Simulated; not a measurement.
# In2AsN: a single-point run

Aim: a sound single-point run of In2AsN. The structure is shown as the input types it. The cell is built on a prototype (ordering on zincblende) and needn't be the phase found in nature.

Method: density functional or hybrid calculation with the settings of its input, plane waves (as first typed).

2 further runs of the same task are left out: 2 that didn't finish.

## Step 1: The structure to begin with

The structure is tetragonal, space group P-4m2 (No. 115). The conventional cell has a = 3.929 Å, b = 3.929 Å, c = 5.523 Å, α = 90.00°, β = 90.00°, γ = 90.00°. N (site symmetry -4m2) is surrounded by 4 In at 2.25 Å. Around In (site symmetry 2mm) lie 2 N at 2.25 Å and 2 As at 2.57 Å. Around As (site symmetry -4m2) lie 4 In at 2.57 Å.

Coordinates:

```
N In As
1.0
     3.92913    0.00000    0.00000
     0.00000    3.92913    0.00000
     0.00000    0.00000    5.52263
N In As
1 2 1
Direct
  0.00000 0.00000 0.00000
  0.00000 0.50000 0.80027
  0.50000 0.00000 0.19973
  0.50000 0.50000 0.50000
```

## Step 2: Running it

input.yaml

```yaml
crystal:
  lattice:
    - [3.9291293783, 0.0, 0.0]
    - [0.0, 3.9291293783, 0.0]
    - [0.0, 0.0, 5.5226330417]
  atoms:
    - { symbol: "N", position: [0.0, 0.0, 0.0] }
    - { symbol: In, position: [0.0, 0.5, 0.8002685203] }
    - { symbol: As, position: [0.5, 0.5, 0.5] }
    - { symbol: In, position: [0.5, 0.0, 0.1997314797] }
kpoints:
  mp_grid: { grid: [2, 4, 6] }
hamiltonian:
  xc: r2scan
scf:
  occupations: { method: fermi_dirac, width: 0.02 }
  n_extra_bands: 5
output:
  forces: true
  stress: true
  eigenvalues: true
```

On the command line:

```
> dft run input.yaml --threads 4 --pin off --max-ram 3686MiB --backend cpu --events-out ev --progress --plain --runs-dir out
```

**Question.** How will this run end, and is anything wrong with its input?

The run converged and reported no error, with warnings (symmetry narrowed by mesh). Its log warns: «crystal.symmetry: narrowed to the stabiliser of the k-point mesh — unitary ops 8 → 4; excluded 4 operations that carry a point of the 2×4×6 mesh (shift [0, 0 ...»

The suspect setting: kpoints.mp_grid.grid is [2, 4, 6]. The mesh has lower symmetry than the crystal, so equivalent directions are sampled differently.

The test: set kpoints.mp_grid.grid to [4, 4, 4].

Run times: of two timed runs behind this (inputs of 4 atoms), the shorter took 3.2 s of wall time and the longer 4.3 s, on 4 threads of Arm Neoverse V1. Among them: r2SCAN single point, 3.2 s. The hosts were shared, and the program was a development build.
